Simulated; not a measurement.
# CaZrN2: one candidate of a structure search, part 4 of 4

Aim: relax a trial structure of CaZrN2 and see where it ends.

DFT PBE, scalar-relativistic, plane waves, PAW. Earlier steps stand in the parts before.

## (6) A further run, with the input changed

The input, input.yaml:

```yaml
crystal:
  lattice:
    - [4.3875904857, 0.0, 0.0]
    - [0.0, 4.6369040852, 0.0]
    - [0.0, 0.0, 3.3708613871]
  atoms:
    - { symbol: Ca, position: [0.5, 0.0, 0.8019383988] }
    - { symbol: Zr, position: [0.0, 0.5, 0.2761062438] }
    - { symbol: "N", position: [0.3395846969, 0.5, 0.8498598487] }
    - { symbol: "N", position: [0.6604153031, 0.5, 0.8498598487] }
basis:
  ecutwfc: 420
kpoints:
  mp_grid: { grid: [10, 10, 14] }
hamiltonian:
  xc: pbe
scf:
  occupations: { method: gaussian, width: 0.1 }
  max_iter: 75
output:
  forces: true
  eigenvalues: true
  stress: true
magnetization:
  spin_polarized: true
  initial_magnetization: 15
```

On the command line:

```bash
> dft run input.yaml --threads 1 --pin off --max-ram 2560MiB --backend cpu --events-out ev --progress --plain --runs-dir out
```

The program printed, shortened:

```text
Warning: where an SCF of this run starts from atoms to list the orders of its open shells, Zr (site 1, from 0) starts with 2.00 μB on its 4d shell, in the place of the 3.75 μB that the deck gives it: its open shells can hold no more by Hund's first rule. To start from spheres of the given [...]
Warning: RAYON_NUM_THREADS=1 ignored (pool sized by the plan → 1); use --threads N
[...]
Pseudopotentials: kind: paw
Pseudopotential: Ca, paw, valence charge 10, recommended cutoff 420 eV (normal), Ca.paw
Pseudopotential: Zr, paw, valence charge 12, recommended cutoff 420 eV (normal), Zr.paw
Pseudopotential: N, paw, valence charge 5, recommended cutoff 420 eV (normal), N.paw
Functional definition: PBE
[...]
WARN: the starting moments were not kept: the SCF closed with an absolute magnetisation of 4.6e-5 μB, where they sum to 15 μB in size (4 sites). That is at most 0.1 of that sum. Measured as dr2_m measures the in/out step, that magnetisation stands 1.7e-10 eV from none, at or under the [...]
Free energy (F): -6770.844333 eV
[...]
E sigma→0 (E₀):  -6770.840302 eV
Entropy (-TS):   -0.008062 eV (-2.015 meV/atom)
Fermi energy:    10.040111 eV
[...]
--- Forces (eV/Å), atoms counted from 1 ---
  atom   1  Ca    -0.00000000    -0.00000000     0.00118932
  atom   2  Zr     0.00000000    -0.00000000    -0.00212105
  atom   3  N     -0.00280049     0.00000000     0.00046533
  atom   4  N      0.00280049     0.00000000     0.00046533
[...]
--- Stress (GPa, compression-positive) ---
        0.021267       0.000000       0.000000
        0.000000       0.012365      -0.000000
        0.000000      -0.000000      -0.000955
  P = ⅓ Tr σ = 0.0109 GPa (0.109 kbar)
--- Band table (eV; the first three rows and the last of 576) ---
[...]
```

Run time: 1.9 min. Hardware: 1 thread of Intel Xeon Platinum 8488C (Sapphire Rapids), shared host; peak memory 1.1 GiB.

## (7) Checking the result

The program finished normally, with warnings (given moment on shells, seeded moment not kept). Its log warns: «where an SCF of this run starts from atoms to list the orders of its open shells, Zr (site 1, from 0) starts with 2.00 μB on its 4d shell ...»

Look at the input: magnetization.spin_polarized is true; magnetization.initial_magnetization is 15. The risk: unrealistic starting moment. The run ends with a total moment of 0.00 μB. No harm here: the energy lies within 1 meV an atom of the sound run's.

The way back: delete magnetization.spin_polarized and magnetization.initial_magnetization (the default then holds).

```tsv
run	ending	energy change	pressure (GPa)	gap (eV)	force (eV/Å)	cycles	time
step 5	converged	0	0.0	0.00	0.00	-	3.7 min
altered	converged	0.0 meV/atom	0.0	0.00	0.00	16	1.9 min
```

With the changed spin polarisation the energy stays within 0.5 meV/atom: no moment survives, so both runs end on the same non-magnetic state.

## (8) Summary of results

The summary covers parts 1 to 4. Changes of volume or cell count from the first structure of part 1.

| quantity | value |
| --- | --- |
| symmetry at the end (tolerance 0.05 Å) | space group Pmm2 (No. 25) |
| conventional cell | a = 4.388 Å, b = 4.637 Å, c = 3.371 Å, α = 90.00°, β = 90.00°, γ = 90.00° |
| volume | 17.14 Å³/atom |
| energy over the elements (uncorrected; H, N, O, F and Cl as molecules) | -0.53 eV/atom |
| gap on the mesh | none (metal) |

In words: The symmetry goes from space group Pm (No. 6) to space group Pmm2 (No. 25), and the volume per atom shrinks by 7.8 % from the first guess. A negative formation energy is needed for stability but isn't enough; other structures and compounds were not set against it here. No finished test with a distortion of lower symmetry is shown, so the end may be a saddle point. Other magnetic orders were not searched.
